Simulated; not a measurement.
# LuHg3Te3: one candidate of a structure search, part 3 of 3

Aim: relax a trial structure of LuHg3Te3 and see where it ends.

DFT PBE, scalar-relativistic, plane waves, PAW. The steps go on from the part before.

### 4 Changed: ecutrho_ratio 6, eigensolver.kind davidson, f_tol 0.02, max_displacement 0.5

input.yaml reads:

```yaml
crystal:
  lattice:
    - [5.98388386, 0.0, 0.0]
    - [0.0, 5.98388386, 0.0]
    - [0.0, 0.0, 5.98388386]
  atoms:
    - { symbol: Lu, position: [0.0, 0.0, 0.0] }
    - { symbol: Hg, position: [0.5, 0.0, 0.0] }
    - { symbol: Hg, position: [0.0, 0.5, 0.0] }
    - { symbol: Hg, position: [0.0, 0.0, 0.5] }
    - { symbol: Te, position: [0.0, 0.5, 0.5] }
    - { symbol: Te, position: [0.5, 0.0, 0.5] }
    - { symbol: Te, position: [0.5, 0.5, 0.0] }
basis:
  ecutwfc: 420
  ecutrho_ratio: 6
kpoints:
  mp_grid: { grid: [6, 6, 6] }
hamiltonian:
  xc: pbe
scf:
  occupations: { method: gaussian, width: 0.1 }
  eigensolver: { kind: davidson }
output:
  forces: true
  eigenvalues: true
  stress: true
relax:
  adjacent_minimum: "off"
  f_tol: 0.02
  max_steps: 80
  cell: { stress_tol: 0.05 }
  max_displacement: 0.5
```

Run with:

```
> dft run input.yaml --threads 1 --pin off --max-ram 2048MiB --backend cpu --events-out ev --progress --plain --runs-dir out
```

What it wrote, shortened:

```text
Warning: RAYON_NUM_THREADS=1 ignored (pool sized by the plan → 1); use --threads N
[...]
Pseudopotentials: kind: paw
Pseudopotential: Lu, paw, valence charge 25, recommended cutoff 420 eV (normal), Lu.paw
Pseudopotential: Hg, paw, valence charge 20, recommended cutoff 420 eV (normal), Hg.paw
Pseudopotential: Te, paw, valence charge 16, recommended cutoff 420 eV (normal), Te.paw
Functional definition: PBE
[...]
Crystal: 7 atoms, lattice volume = 214.264 Å³
[...]
    - { symbol: Hg, position: [2.561043145210342e-47, 0.49999999999999994, -4.1818076654102493e-47] }
    - { symbol: Hg, position: [-1.585644391909296e-46, 1.4341520881412703e-46, 0.49999999999999994] }
    - { symbol: Te, position: [4.354254444505398e-46, 0.49999999999999994, 0.49999999999999994] }
    - { symbol: Te, position: [0.49999999999999994, -3.709663779372463e-47, 0.49999999999999994] }
    - { symbol: Te, position: [0.49999999999999994, 0.49999999999999994, -6.134529562603607e-47] }
```

Run time: 42 s. Hardware: 1 thread of AMD EPYC 9R45 (Zen 5), shared host; peak memory 0.75 GiB.

| run | ending | energy change | pressure (GPa) | gap (eV) | force (eV/Å) | cycles | time |
| --- | --- | --- | --- | --- | --- | --- | --- |
| step 3 | converged | 0 | 0.0 | 0.00 | 0.00 | - | 36 s |
| variant | converged | 0.0 meV/atom | 0.0 | 0.00 | 0.00 | - | 42 s |

Changing the numerical grids, solver, convergence setting and walk settings leaves the energy as it was (0.0 meV/atom).

### 5 Results

This closing draws on all 3 parts. Changes of volume or cell count from the first structure of part 1.

| quantity | value |
| --- | --- |
| symmetry at the end (tolerance 0.05 Å) | space group Pm-3m (No. 221) |
| conventional cell | a = 6.053 Å, b = 6.053 Å, c = 6.053 Å, α = 90.00°, β = 90.00°, γ = 90.00° |
| volume | 31.69 Å³/atom |
| energy over the elements | +0.16 eV/atom |
| gap on the mesh | none (metal) |

The space group Pm-3m (No. 221) is kept, and the volume per atom grows by 3.5 % from the first guess. The formation energy is positive, so the separate elements lie lower. No finished test with a distortion of lower symmetry is shown, so the end may be a saddle point. Spin-orbit coupling is left out for Hg, Lu, Te.
